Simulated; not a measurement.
# CaSe: one candidate of a structure search, part 2 of 3

The task: take a trial cell of CaSe to zero force and stress.

DFT PBE, scalar-relativistic, plane waves, PAW.

## 3. A loose first relaxation

input.yaml

```yaml
crystal:
  lattice:
    - [3.10565618, 1.79305143, 1.7160885]
    - [-3.10565618, 1.79305143, 1.7160885]
    - [0.0, -3.58610286, 1.7160885]
  atoms:
    - { symbol: Ca, position: [0.5, 0.5, 0.5] }
    - { symbol: Se, position: [0.0, 0.0, 0.0] }
basis:
  ecutwfc: 420
kpoints:
  mp_grid: { grid: [6, 6, 6] }
hamiltonian:
  xc: pbe
scf:
  occupations: { method: gaussian, width: 0.1 }
  lower_state_search: "off"
output:
  forces: true
  stress: true
  eigenvalues: true
relax:
  adjacent_minimum: "off"
  f_tol: 0.04
  max_steps: 70
  cell: { stress_tol: 0.4 }
```

The run is started by

```
$ dft run input.yaml --threads 1 --pin off --max-ram 2048MiB --backend cpu --events-out ev --progress --plain --runs-dir out
```

The log of the run:

```text
Warning: RAYON_NUM_THREADS=1 ignored (pool sized by the plan → 1); use --threads N
Engine: dft, aarch64-unknown-linux-gnu
Pseudopotentials: kind: paw
Pseudopotential: Ca, paw, valence charge 10, recommended cutoff 420 eV (normal), Ca.paw
Pseudopotential: Se, paw, valence charge 16, recommended cutoff 420 eV (normal), Se.paw
Functional definition: PBE
  parameter kappa = 0.804
  parameter beta = 0.06672455060314922
  exchange = pbe_x(kappa = kappa, mu = beta*pi^2/3)
  correlation = pbe_c(beta = beta)
Crystal: 2 atoms, lattice volume = 57.337 Å³
Basis set: ecut = 420 eV, 1139 PW (Γ), exchange–correlation on 54×54×54 points (8 copies of the dense FFT grid, shifted against one another)
Bands: 17, of which v1, the nominal top of the filled ones, is band 13 counted from 1 (12 counted from 0)
Symmetry: 12 space group operations
Space group: R-3m (ITA 166), of the structure as read, at distance tolerance 3.9e-5 Å
k-points: 32 of 216
Non-local potential: Ca, projectors of the file, l = 0: 3, l = 1: 2, l = 2: 2
Non-local potential: Se, projectors of the file, l = 0: 2, l = 1: 2, l = 2: 3, l = 3: 1
PAW form: soft (Blöchl's): semilocal exchange-correlation on the pseudo side does not see the compensation charge
PAW one-centre angular grid: Ca, 110 points (default); XC on 64 Gauss nodes
PAW one-centre angular grid: Se, 590 points (default); XC on 64 Gauss nodes
Initial density: superposition of atomic densities (neutral atoms: chi_scale 0, normalization atom), corrected by the library's trained network
Initial wavefunctions: pseudopotential atomic-orbital guess
Functional: x = pbe(κ = 0.804, μ = 0.2195149727645171), c = pbe(β = 0.06672455060314922)
SCF iter   1: F=—  HF=-7288.656536 eV  |F-HF|=—  |Δ(HF+E_count)|=         —  Δρ=1.78e-3  dr2=2.53e-3  ethr=1.77e-3  ⟨swp⟩=6.9  Hψ=3233  notcnv=0
preconditioner: auto → none  [insulator: Δε(μ)=1.124 eV  Ē_g=7.950 eV  σ=0.100 eV  W_gap=1.00  n_scr=12 (ndim 8)  ℏωp=13.9 eV  f_vac=0.000  D(μ)=0.00/eV (n_scr^D=0)  ε∞_Penn≈4.0]
SCF iter   2: F=—  HF=-7288.656046 eV  |F-HF|=—  |Δ(HF+E_count)|=   4.89e-4  Δρ=7.33e-4  dr2=2.32e-4  ethr=9.72e-6  ⟨swp⟩=2.0  Hψ=909  notcnv=0
SCF iter   3: F=—  HF=-7288.656133 eV  |F-HF|=—  |Δ(HF+E_count)|=   8.64e-5  Δρ=1.93e-4  dr2=1.48e-5  ethr=8.91e-7  ⟨swp⟩=2.0  Hψ=672  notcnv=0
SCF iter   4: F=—  HF=-7288.656143 eV  |F-HF|=—  |Δ(HF+E_count)|=   1.00e-5  Δρ=7.07e-5  dr2=5.13e-6  ethr=5.68e-8  ⟨swp⟩=2.0  Hψ=954  notcnv=0
SCF iter   5: F=—  HF=-7288.656142 eV  |F-HF|=—  |Δ(HF+E_count)|=   4.14e-7  Δρ=2.35e-5  dr2=3.60e-7  ethr=1.97e-8  ⟨swp⟩=2.2  Hψ=892  notcnv=0
SCF iter   6: F=-7288.656142 eV  HF=-7288.656142 eV  |F-HF|=4.56e-9  |Δ(HF+E_count)|=   1.03e-7  Δρ=3.64e-6  dr2=5.71e-9  ethr=3.85e-10  ⟨swp⟩=5.0  Hψ=2554  notcnv=0
SCF 1 converged in 6 iterations: F = -7288.656142 eV  dr2 = 5.71e-9
relax step   1: F+E_penalty+E_count = -7288.65614246 eV  Δ(F+E_penalty+E_count) = +0.000e0 eV  max|allowed force component| = 3.261e-29 eV/Å  Δτ_max = 0.0000 Å  P = +4.344 GPa  Ω = 57.337 Å³  (6 SCF iters, dr2 threshold 1.00e-7 eV, accepted)
Crystal: 2 atoms, lattice volume = 58.407 Å³
Basis set: ecut = 420 eV, 1159 PW (Γ), exchange–correlation on 54×54×54 points (8 copies of the dense FFT grid, shifted against one another)
Initial density: handed on by an earlier stage of this run
Initial wavefunctions: those handed on with the density
iter 1 solved again at ethr=6.65e-5 eV; its pass at ethr=3.10e-3 eV (dr2=1.73e-2 eV) is discarded
SCF iter   1: F=—  HF=-7288.949533 eV  |F-HF|=—  |Δ(HF+E_count)|=         —  Δρ=4.48e-3  dr2=1.83e-2  ethr=6.65e-5  ⟨swp⟩=1.9  Hψ=3816  notcnv=0
preconditioner: auto → none  [insulator: Δε(μ)=1.182 eV  Ē_g=7.853 eV  σ=0.100 eV  W_gap=1.00  n_scr=12 (ndim 8)  ℏωp=13.7 eV  f_vac=0.000  D(μ)=0.00/eV (n_scr^D=0)  ε∞_Penn≈4.1]
SCF iter   2: F=—  HF=-7288.942593 eV  |F-HF|=—  |Δ(HF+E_count)|=   6.94e-3  Δρ=1.57e-3  dr2=1.98e-3  ethr=6.65e-5  ⟨swp⟩=2.0  Hψ=800  notcnv=0
SCF iter   3: F=—  HF=-7288.941954 eV  |F-HF|=—  |Δ(HF+E_count)|=   6.39e-4  Δρ=2.63e-4  dr2=2.84e-5  ethr=7.62e-6  ⟨swp⟩=2.7  Hψ=944  notcnv=0
SCF iter   4: F=—  HF=-7288.941920 eV  |F-HF|=—  |Δ(HF+E_count)|=   3.39e-5  Δρ=1.24e-4  dr2=4.63e-6  ethr=1.09e-7  ⟨swp⟩=2.0  Hψ=960  notcnv=0
SCF iter   5: F=—  HF=-7288.941921 eV  |F-HF|=—  |Δ(HF+E_count)|=   1.07e-6  Δρ=3.26e-5  dr2=9.29e-7  ethr=1.78e-8  ⟨swp⟩=2.0  Hψ=754  notcnv=0
SCF iter   6: F=-7288.941921 eV  HF=-7288.941921 eV  |F-HF|=6.95e-8  |Δ(HF+E_count)|=   1.13e-7  Δρ=1.08e-5  dr2=7.24e-8  ethr=7.69e-10  ⟨swp⟩=6.3  Hψ=2769  notcnv=0
SCF 2 converged in 6 iterations: F = -7288.941921 eV  dr2 = 7.24e-8
relax step   2: F+E_penalty+E_count = -7288.94192101 eV  Δ(F+E_penalty+E_count) = -2.858e-1 eV  max|allowed force component| = 6.442e-30 eV/Å  Δτ_max = 0.0000 Å  P = -0.301 GPa  Ω = 58.407 Å³  energy of the carried Pulay correction = -5.698e-5 eV  (6 SCF iters, dr2 threshold 2.00e-7 eV, accepted)
Crystal: 2 atoms, lattice volume = 54.265 Å³
Basis set: ecut = 420 eV, 1093 PW (Γ), exchange–correlation on 54×54×54 points (8 copies of the dense FFT grid, shifted against one another)
iter 1 solved again at ethr=1.32e-4 eV; its pass at ethr=3.10e-3 eV (dr2=3.42e-2 eV) is discarded
SCF iter   1: F=—  HF=-7289.151918 eV  |F-HF|=—  |Δ(HF+E_count)|=         —  Δρ=5.63e-3  dr2=3.43e-2  ethr=1.32e-4  ⟨swp⟩=1.2  Hψ=4127  notcnv=0
preconditioner: auto → none  [insulator: Δε(μ)=1.208 eV  Ē_g=7.843 eV  σ=0.100 eV  W_gap=1.00  n_scr=12 (ndim 8)  ℏωp=14.3 eV  f_vac=0.000  D(μ)=0.00/eV (n_scr^D=0)  ε∞_Penn≈4.3]
SCF iter   2: F=—  HF=-7289.142456 eV  |F-HF|=—  |Δ(HF+E_count)|=   9.46e-3  Δρ=2.58e-3  dr2=4.75e-3  ethr=1.32e-4  ⟨swp⟩=2.1  Hψ=803  notcnv=0
SCF iter   3: F=—  HF=-7289.141156 eV  |F-HF|=—  |Δ(HF+E_count)|=   1.30e-3  Δρ=1.00e-3  dr2=4.71e-4  ethr=1.83e-5  ⟨swp⟩=2.0  Hψ=960  notcnv=0
SCF iter   4: F=—  HF=-7289.141213 eV  |F-HF|=—  |Δ(HF+E_count)|=   5.69e-5  Δρ=2.03e-4  dr2=1.71e-5  ethr=1.81e-6  ⟨swp⟩=2.5  Hψ=841  notcnv=0
SCF iter   5: F=—  HF=-7289.141213 eV  |F-HF|=—  |Δ(HF+E_count)|=   5.74e-7  Δρ=6.92e-5  dr2=1.44e-6  ethr=6.57e-8  ⟨swp⟩=2.0  Hψ=960  notcnv=0
SCF iter   6: F=-7289.141215 eV  HF=-7289.141215 eV  |F-HF|=2.34e-8  |Δ(HF+E_count)|=   1.71e-6  Δρ=7.62e-6  dr2=2.55e-8  ethr=7.69e-10  ⟨swp⟩=8.0  Hψ=3253  notcnv=0
SCF 3 converged in 6 iterations: F = -7289.141215 eV  dr2 = 2.55e-8
relax step   3: F+E_penalty+E_count = -7289.14121523 eV  Δ(F+E_penalty+E_count) = -1.993e-1 eV  max|allowed force component| = 3.471e-29 eV/Å  Δτ_max = 0.0000 Å  P = -0.634 GPa  Ω = 54.265 Å³  energy of the carried Pulay correction = +1.615e-4 eV  (6 SCF iters, dr2 threshold 2.00e-7 eV, accepted)
Crystal: 2 atoms, lattice volume = 50.025 Å³
Basis set: ecut = 420 eV, 991 PW (Γ), exchange–correlation on 54×54×54 points (8 copies of the dense FFT grid, shifted against one another)
iter 1 solved again at ethr=1.27e-4 eV; its pass at ethr=3.10e-3 eV (dr2=3.30e-2 eV) is discarded
SCF iter   1: F=—  HF=-7289.270698 eV  |F-HF|=—  |Δ(HF+E_count)|=         —  Δρ=5.87e-3  dr2=3.32e-2  ethr=1.27e-4  ⟨swp⟩=2.0  Hψ=4365  notcnv=0
preconditioner: auto → none  [insulator: Δε(μ)=0.892 eV  Ē_g=8.061 eV  σ=0.100 eV  W_gap=1.00  n_scr=12 (ndim 8)  ℏωp=14.8 eV  f_vac=0.000  D(μ)=0.00/eV (n_scr^D=0)  ε∞_Penn≈4.4]
SCF iter   2: F=—  HF=-7289.261394 eV  |F-HF|=—  |Δ(HF+E_count)|=   9.30e-3  Δρ=2.66e-3  dr2=4.38e-3  ethr=1.27e-4  ⟨swp⟩=2.3  Hψ=836  notcnv=0
SCF iter   3: F=—  HF=-7289.260434 eV  |F-HF|=—  |Δ(HF+E_count)|=   9.60e-4  Δρ=1.14e-3  dr2=5.40e-4  ethr=1.68e-5  ⟨swp⟩=2.1  Hψ=923  notcnv=0
SCF iter   4: F=—  HF=-7289.260508 eV  |F-HF|=—  |Δ(HF+E_count)|=   7.42e-5  Δρ=2.31e-4  dr2=2.25e-5  ethr=2.08e-6  ⟨swp⟩=2.6  Hψ=954  notcnv=0
SCF iter   5: F=—  HF=-7289.260513 eV  |F-HF|=—  |Δ(HF+E_count)|=   4.43e-6  Δρ=8.02e-5  dr2=2.01e-6  ethr=8.64e-8  ⟨swp⟩=2.0  Hψ=960  notcnv=0
SCF iter   6: F=-7289.260515 eV  HF=-7289.260515 eV  |F-HF|=1.74e-8  |Δ(HF+E_count)|=   2.12e-6  Δρ=8.61e-6  dr2=4.13e-8  ethr=7.69e-10  ⟨swp⟩=8.6  Hψ=3348  notcnv=0
SCF 4 converged in 6 iterations: F = -7289.260515 eV  dr2 = 4.13e-8
relax step   4: F+E_penalty+E_count = -7289.26051486 eV  Δ(F+E_penalty+E_count) = -1.193e-1 eV  max|allowed force component| = 2.038e-30 eV/Å  Δτ_max = 0.0000 Å  P = +0.598 GPa  Ω = 50.025 Å³  energy of the carried Pulay correction = +4.027e-4 eV  (6 SCF iters, dr2 threshold 2.00e-7 eV, accepted)
Crystal: 2 atoms, lattice volume = 49.329 Å³
Basis set: ecut = 420 eV, 943 PW (Γ), exchange–correlation on 54×54×54 points (8 copies of the dense FFT grid, shifted against one another)
iter 1 solved again at ethr=4.01e-5 eV; its pass at ethr=3.10e-3 eV (dr2=1.04e-2 eV) is discarded
SCF iter   1: F=—  HF=-7289.306751 eV  |F-HF|=—  |Δ(HF+E_count)|=         —  Δρ=4.08e-3  dr2=1.08e-2  ethr=4.01e-5  ⟨swp⟩=2.0  Hψ=4365  notcnv=0
preconditioner: auto → none  [insulator: Δε(μ)=0.865 eV  Ē_g=8.185 eV  σ=0.100 eV  W_gap=1.00  n_scr=12 (ndim 8)  ℏωp=15.0 eV  f_vac=0.000  D(μ)=0.00/eV (n_scr^D=0)  ε∞_Penn≈4.3]
SCF iter   2: F=—  HF=-7289.303807 eV  |F-HF|=—  |Δ(HF+E_count)|=   2.94e-3  Δρ=1.75e-3  dr2=1.88e-3  ethr=4.01e-5  ⟨swp⟩=2.0  Hψ=602  notcnv=0
SCF iter   3: F=—  HF=-7289.303594 eV  |F-HF|=—  |Δ(HF+E_count)|=   2.13e-4  Δρ=4.68e-4  dr2=1.42e-4  ethr=7.24e-6  ⟨swp⟩=2.4  Hψ=843  notcnv=0
SCF iter   4: F=—  HF=-7289.303543 eV  |F-HF|=—  |Δ(HF+E_count)|=   5.16e-5  Δρ=2.16e-4  dr2=1.26e-5  ethr=5.47e-7  ⟨swp⟩=2.0  Hψ=960  notcnv=0
SCF iter   5: F=—  HF=-7289.303544 eV  |F-HF|=—  |Δ(HF+E_count)|=   1.87e-6  Δρ=3.82e-5  dr2=8.65e-7  ethr=4.86e-8  ⟨swp⟩=2.0  Hψ=960  notcnv=0
SCF iter   6: F=-7289.303544 eV  HF=-7289.303544 eV  |F-HF|=1.01e-7  |Δ(HF+E_count)|=   2.90e-7  Δρ=1.62e-5  dr2=1.36e-7  ethr=7.69e-10  ⟨swp⟩=7.2  Hψ=3217  notcnv=0
SCF 5 converged in 6 iterations: F = -7289.303544 eV  dr2 = 1.36e-7
relax step   5: F+E_penalty+E_count = -7289.30354403 eV  Δ(F+E_penalty+E_count) = -4.303e-2 eV  max|allowed force component| = 2.498e-30 eV/Å  Δτ_max = 0.0000 Å  P = -0.130 GPa  Ω = 49.329 Å³  energy of the carried Pulay correction = +4.426e-4 eV  (6 SCF iters, dr2 threshold 2.00e-7 eV, accepted)
Crystal: 2 atoms, lattice volume = 48.821 Å³
Basis set: ecut = 420 eV, 961 PW (Γ), exchange–correlation on 54×54×54 points (8 copies of the dense FFT grid, shifted against one another)
iter 1 solved again at ethr=6.35e-6 eV; its pass at ethr=3.10e-3 eV (dr2=1.65e-3 eV) is discarded
SCF iter   1: F=—  HF=-7289.308330 eV  |F-HF|=—  |Δ(HF+E_count)|=         —  Δρ=1.67e-3  dr2=1.84e-3  ethr=6.35e-6  ⟨swp⟩=2.0  Hψ=4251  notcnv=0
preconditioner: auto → none  [insulator: Δε(μ)=0.813 eV  Ē_g=8.206 eV  σ=0.100 eV  W_gap=1.00  n_scr=12 (ndim 8)  ℏωp=15.0 eV  f_vac=0.000  D(μ)=0.00/eV (n_scr^D=0)  ε∞_Penn≈4.4]
SCF iter   2: F=—  HF=-7289.307883 eV  |F-HF|=—  |Δ(HF+E_count)|=   4.47e-4  Δρ=7.31e-4  dr2=3.11e-4  ethr=6.35e-6  ⟨swp⟩=2.0  Hψ=660  notcnv=0
SCF iter   3: F=—  HF=-7289.307866 eV  |F-HF|=—  |Δ(HF+E_count)|=   1.75e-5  Δρ=2.77e-4  dr2=5.81e-5  ethr=1.20e-6  ⟨swp⟩=2.5  Hψ=885  notcnv=0
SCF iter   4: F=—  HF=-7289.307849 eV  |F-HF|=—  |Δ(HF+E_count)|=   1.69e-5  Δρ=8.90e-5  dr2=1.79e-6  ethr=2.24e-7  ⟨swp⟩=2.0  Hψ=960  notcnv=0
SCF iter   5: F=-7289.307849 eV  HF=-7289.307849 eV  |F-HF|=9.47e-8  |Δ(HF+E_count)|=   6.38e-7  Δρ=1.33e-5  dr2=6.59e-8  ethr=7.69e-10  ⟨swp⟩=8.1  Hψ=3396  notcnv=0
SCF 6 converged in 5 iterations: F = -7289.307849 eV  dr2 = 6.59e-8
relax step   6: F+E_penalty+E_count = -7289.30784915 eV  Δ(F+E_penalty+E_count) = -4.305e-3 eV  max|allowed force component| = 1.525e-29 eV/Å  Δτ_max = 0.0000 Å  P = +0.055 GPa  Ω = 48.821 Å³  energy of the carried Pulay correction = +4.726e-4 eV  (5 SCF iters, dr2 threshold 2.00e-7 eV, accepted)
Basis set: ecut = 420 eV, 961 PW (Γ), exchange–correlation on 50×50×50 points (8 copies of the dense FFT grid, shifted against one another)
Initial wavefunctions: pseudopotential atomic-orbital guess (no wavefunctions were taken with the density)
iter 1 solved again at ethr=4.01e-7 eV; its pass at ethr=3.10e-3 eV (dr2=1.04e-4 eV) is discarded
SCF iter   1: F=—  HF=-7289.307387 eV  |F-HF|=—  |Δ(HF+E_count)|=         —  Δρ=7.40e-4  dr2=8.18e-6  ethr=4.01e-7  ⟨swp⟩=2.2  Hψ=4197  notcnv=0
preconditioner: auto → none  [insulator: Δε(μ)=0.834 eV  Ē_g=8.222 eV  σ=0.100 eV  W_gap=1.00  n_scr=12 (ndim 8)  ℏωp=15.0 eV  f_vac=0.000  D(μ)=0.00/eV (n_scr^D=0)  ε∞_Penn≈4.3]
SCF iter   2: F=—  HF=-7289.308556 eV  |F-HF|=—  |Δ(HF+E_count)|=   1.17e-3  Δρ=3.69e-4  dr2=2.08e-6  ethr=3.14e-8  ⟨swp⟩=2.0  Hψ=941  notcnv=0
SCF iter   3: F=—  HF=-7289.308936 eV  |F-HF|=—  |Δ(HF+E_count)|=   3.80e-4  Δρ=7.21e-5  dr2=2.64e-7  ethr=7.99e-9  ⟨swp⟩=2.0  Hψ=666  notcnv=0
SCF iter   4: F=—  HF=-7289.308950 eV  |F-HF|=—  |Δ(HF+E_count)|=   1.36e-5  Δρ=1.50e-5  dr2=1.37e-8  ethr=1.02e-9  ⟨swp⟩=2.0  Hψ=960  notcnv=0
SCF iter   5: F=-7289.308951 eV  HF=-7289.308951 eV  |F-HF|=7.39e-9  |Δ(HF+E_count)|=   6.08e-7  Δρ=1.99e-6  dr2=3.68e-10  ethr=4.92e-12  ⟨swp⟩=3.0  Hψ=2090  notcnv=0
SCF 7 converged in 5 iterations: F = -7289.308951 eV  dr2 = 3.68e-10
relax step   7: F+E_penalty+E_count = -7289.30895062 eV  Δ(F+E_penalty+E_count) = -1.101e-3 eV  max|allowed force component| = 4.786e-29 eV/Å  Δτ_max = 0.0000 Å  P = +0.104 GPa  Ω = 48.821 Å³  stress off target by 4.02e-1 GPa  SCF on the basis re-selected at this cell (its energy is not comparable with the rows above)  (5 SCF iters)
basis re-selected at this cell: Δ(F+E_penalty+E_count) = -1.101e-3 eV, ΔP = +0.049 GPa vs the last step (what re-selecting the basis moved, of the pressure what is left beyond the Pulay correction that the steps carried, after the strain that the cell walked since its last selection, with what the two solves' SCF thresholds leave and, on support functions, any second-order correction that the steps lacked; it is no measure of the basis error at this ecutwfc). The dense FFT grid was sized anew with the basis: this SCF ran on 25×25×25 points, the steps before it on 27×27×27, so part of this shift can come from that change (see relax.cell in the input reference). This SCF's stress stands 4.02e-1 GPa from its target on what of the cell is left free (relax.cell.stress_tol is 4.00e-1 GPa) and its largest allowed force component is 4.79e-29 eV/Å (relax.f_tol is 4.00e-2 eV/Å): not within both, so this SCF does not close the relaxation
Crystal: 2 atoms, lattice volume = 48.815 Å³
iter 1 solved again at ethr=1.36e-6 eV; its pass at ethr=3.10e-3 eV (dr2=3.55e-4 eV) is discarded
SCF iter   1: F=—  HF=-7289.310083 eV  |F-HF|=—  |Δ(HF+E_count)|=         —  Δρ=8.88e-4  dr2=4.97e-4  ethr=1.36e-6  ⟨swp⟩=2.1  Hψ=3488  notcnv=0
preconditioner: auto → none  [insulator: Δε(μ)=0.815 eV  Ē_g=8.216 eV  σ=0.100 eV  W_gap=1.00  n_scr=12 (ndim 8)  ℏωp=15.0 eV  f_vac=0.000  D(μ)=0.00/eV (n_scr^D=0)  ε∞_Penn≈4.3]
SCF iter   2: F=—  HF=-7289.309967 eV  |F-HF|=—  |Δ(HF+E_count)|=   1.17e-4  Δρ=3.82e-4  dr2=8.49e-5  ethr=1.36e-6  ⟨swp⟩=2.0  Hψ=636  notcnv=0
SCF iter   3: F=—  HF=-7289.309945 eV  |F-HF|=—  |Δ(HF+E_count)|=   2.13e-5  Δρ=7.02e-5  dr2=2.97e-6  ethr=3.27e-7  ⟨swp⟩=2.0  Hψ=674  notcnv=0
SCF iter   4: F=—  HF=-7289.309945 eV  |F-HF|=—  |Δ(HF+E_count)|=   4.26e-7  Δρ=3.10e-5  dr2=3.84e-7  ethr=1.14e-8  ⟨swp⟩=2.0  Hψ=956  notcnv=0
SCF iter   5: F=-7289.309945 eV  HF=-7289.309945 eV  |F-HF|=8.61e-9  |Δ(HF+E_count)|=   1.04e-8  Δρ=9.45e-6  dr2=3.47e-8  ethr=7.69e-10  ⟨swp⟩=5.0  Hψ=2226  notcnv=0
SCF 8 converged in 5 iterations: F = -7289.309945 eV  dr2 = 3.47e-8
relax step   8: F+E_penalty+E_count = -7289.30994477 eV  Δ(F+E_penalty+E_count) = -9.942e-4 eV  max|allowed force component| = 1.735e-29 eV/Å  Δτ_max = 0.0000 Å  P = -0.006 GPa  Ω = 48.815 Å³  energy of the carried Pulay correction = +2.723e-6 eV  (5 SCF iters, dr2 threshold 2.00e-7 eV, accepted)
iter 1 solved again at ethr=3.95e-7 eV; its pass at ethr=3.10e-3 eV (dr2=1.03e-4 eV) is discarded
SCF iter   1: F=—  HF=-7289.309752 eV  |F-HF|=—  |Δ(HF+E_count)|=         —  Δρ=1.95e-4  dr2=4.16e-7  ethr=3.95e-7  ⟨swp⟩=2.2  Hψ=4158  notcnv=0
preconditioner: auto → none  [insulator: Δε(μ)=0.815 eV  Ē_g=8.214 eV  σ=0.100 eV  W_gap=1.00  n_scr=12 (ndim 8)  ℏωp=15.0 eV  f_vac=0.000  D(μ)=0.00/eV (n_scr^D=0)  ε∞_Penn≈4.3]
SCF iter   2: F=—  HF=-7289.309891 eV  |F-HF|=—  |Δ(HF+E_count)|=   1.39e-4  Δρ=9.74e-5  dr2=1.01e-7  ethr=1.60e-9  ⟨swp⟩=2.0  Hψ=807  notcnv=0
SCF iter   3: F=—  HF=-7289.309941 eV  |F-HF|=—  |Δ(HF+E_count)|=   4.95e-5  Δρ=4.70e-6  dr2=1.15e-8  ethr=3.87e-10  ⟨swp⟩=2.0  Hψ=733  notcnv=0
SCF iter   4: F=-7289.309941 eV  HF=-7289.309941 eV  |F-HF|=5.97e-10  |Δ(HF+E_count)|=   4.25e-8  Δρ=5.08e-7  dr2=3.08e-11  ethr=4.92e-12  ⟨swp⟩=2.7  Hψ=2061  notcnv=0
SCF 9 converged in 4 iterations: F = -7289.309941 eV  dr2 = 3.08e-11
relax step   9: F+E_penalty+E_count = -7289.30994056 eV  Δ(F+E_penalty+E_count) = +4.212e-6 eV  max|allowed force component| = 1.525e-29 eV/Å  Δτ_max = 0.0000 Å  P = -0.006 GPa  Ω = 48.815 Å³  stress off target by 9.17e-2 GPa  SCF on the basis re-selected at this cell (its energy is not comparable with the rows above)  (4 SCF iters)
basis re-selected at this cell: Δ(F+E_penalty+E_count) = +4.212e-6 eV, ΔP = +0.000 GPa vs the last step (what re-selecting the basis moved, of the pressure what is left beyond the Pulay correction that the steps carried, after the strain that the cell walked since its last selection, with what the two solves' SCF thresholds leave and, on support functions, any second-order correction that the steps lacked; it is no measure of the basis error at this ecutwfc). This SCF's stress stands 9.17e-2 GPa from its target on what of the cell is left free (relax.cell.stress_tol is 4.00e-1 GPa) and its largest allowed force component is 1.53e-29 eV/Å (relax.f_tol is 4.00e-2 eV/Å): within both
SCF converged after 4 iterations
Free energy (F): -7289.309941 eV
Harris-Foulkes:  -7289.309941 eV  (|F-HF|=5.97e-10)
Internal energy: -7289.309941 eV  (E = F + TS)
E sigma→0 (E₀):  -7289.309941 eV
Fermi energy:    9.409879 eV
--- Per-component energies (eV) ---
  E_band       = -489.188279
  E_kinetic    = 397.938267
  E_local      = -3057.153863  (includes V_loc(G=0)·N_el)
  E_nonlocal   = -533.009279
  E_hartree    = 1409.619456
  E_xc         = -243.019066
  E_vxc        = -271.474715  (∫ρ·V_xc dr)
  E_paw        = -2769.162035  (= ΣΔE_a)
  E_vpaw       = 155.273023  (= ΣTr[D̂ρ^β])
  E_aug_tail   = -0.000597  (compensation charges beyond the density's cutoff)
  E_ewald      = -2494.522824
  E_smearing   = -0.000000  (= −TS)
  E_closure    = -0.000000  (closes the sum)
  Σ components = -7289.309941   (vs F -7289.309941, Δ=0.00e0)
--- Forces (eV/Å), atoms counted from 1 ---
  atom   1  Ca    -0.00000000     0.00000000     0.00000000
  atom   2  Se     0.00000000     0.00000000     0.00000000
  max |Σ_I F_I| component: 3.68e-29 eV/Å
--- Stress (GPa, compression-positive) ---
       -0.055318      -0.000000      -0.000000
       -0.000000      -0.055318      -0.000000
       -0.000000       0.000000       0.091691
  P = ⅓ Tr σ = -0.0063 GPa (-0.063 kbar)
--- Band table (eV; the first three rows and the last of 32) ---
  k-point 0: bands = ["-37.7513", "-37.7513", "-37.7476", "-37.7466", "-37.7466", "-32.3301", "-13.2711", "-13.2711", "-13.2598", "-3.9356", "8.0599", "8.2252", "8.2252", "10.1628", "10.1628", "10.9915", "13.2858"]
  k-point 1: bands = ["-37.7514", "-37.7513", "-37.7476", "-37.7466", "-37.7464", "-32.3272", "-13.3113", "-13.2673", "-13.2589", "-3.7771", "6.6169", "8.0472", "8.2065", "10.3510", "10.8816", "12.2927", "13.4554"]
  k-point 2: bands = ["-37.7515", "-37.7512", "-37.7477", "-37.7466", "-37.7460", "-32.3214", "-13.3962", "-13.2597", "-13.2509", "-3.4250", "4.8861", "7.9086", "8.1623", "10.8035", "12.1865", "13.4353", "13.7760"]
  k-point 31: bands = ["-37.7515", "-37.7515", "-37.7480", "-37.7454", "-37.7454", "-32.2966", "-13.3864", "-13.3864", "-13.3574", "-2.3881", "5.3892", "5.3892", "5.4528", "12.6755", "12.6755", "13.2810", "14.3794"]
--- Relaxed structure (7 steps of the walk, 7 accepted, 2 SCFs on fresh bases) ---
  F+E_penalty+E_count = -7289.30994056 eV   max|allowed force component| = 1.525e-29 eV/Å   (the final SCF, on the basis selected at the relaxed cell)
  cell:  # Å, volume = 48.8149 Å³
    - [2.630588957337827, 1.5187712426462516, 2.0363642396674044]
    - [-2.630588957337827, 1.5187712426462516, 2.0363642396674044]
    - [7.405771208710912e-18, -3.0375424852925033, 2.0363642396674044]
  atoms:
    - { symbol: Ca, position: [0.5000000000000001, 0.5000000000000001, 0.5000000000000001] }
    - { symbol: Se, position: [-2.631772735389301e-34, 2.9116734169857434e-34, 1.1757310174115653e-35] }
```

It took 32 s on 1 thread of Arm Neoverse N1, shared host; peak memory 0.33 GiB.

Step by step:

| step | E - E(step 1) (eV/cell) | largest force component (eV/Å) | pressure (GPa) | volume (Å³) |
| --- | --- | --- | --- | --- |
| 1 | 0.0000 | 0.0000 | 4.34 | 57.34 |
| 2 | -0.2858 | 0.0000 | -0.30 | 58.41 |
| 3 | -0.4851 | 0.0000 | -0.63 | 54.26 |
| 4 | -0.6044 | 0.0000 | 0.60 | 50.03 |
| 5 | -0.6474 | 0.0000 | -0.13 | 49.33 |
| 6 | -0.6517 | 0.0000 | 0.05 | 48.82 |
| 7 | -0.6528 | 0.0000 | 0.10 | 48.82 |
| 8 | -0.6538 | 0.0000 | -0.01 | 48.81 |
| 9 | -0.6538 | 0.0000 | -0.01 | 48.81 |

Step 1 is the start. Steps 7, 9 each repeat the geometry before them on a plane-wave basis chosen anew, so the energy can jump there without any move.

Lengths and angles in the start's conventional setting:

|  | before | after | change |
| --- | --- | --- | --- |
| a (Å) | 6.211 | 5.261 | -15.3 % |
| b (Å) | 6.211 | 5.261 | -15.3 % |
| c (Å) | 5.148 | 6.109 | +18.7 % |
| volume (Å³/atom) | 28.67 | 24.41 | -14.9 % |
| shortest distance (Å) | 2.574 | 3.055 | +18.7 % |
| space group (0.01 Å) | R-3m | R-3m | same |

Forces and stress were held to the start's 12 operations: a distortion of lower symmetry was not tested.

(Continued in part 3 of 3.)
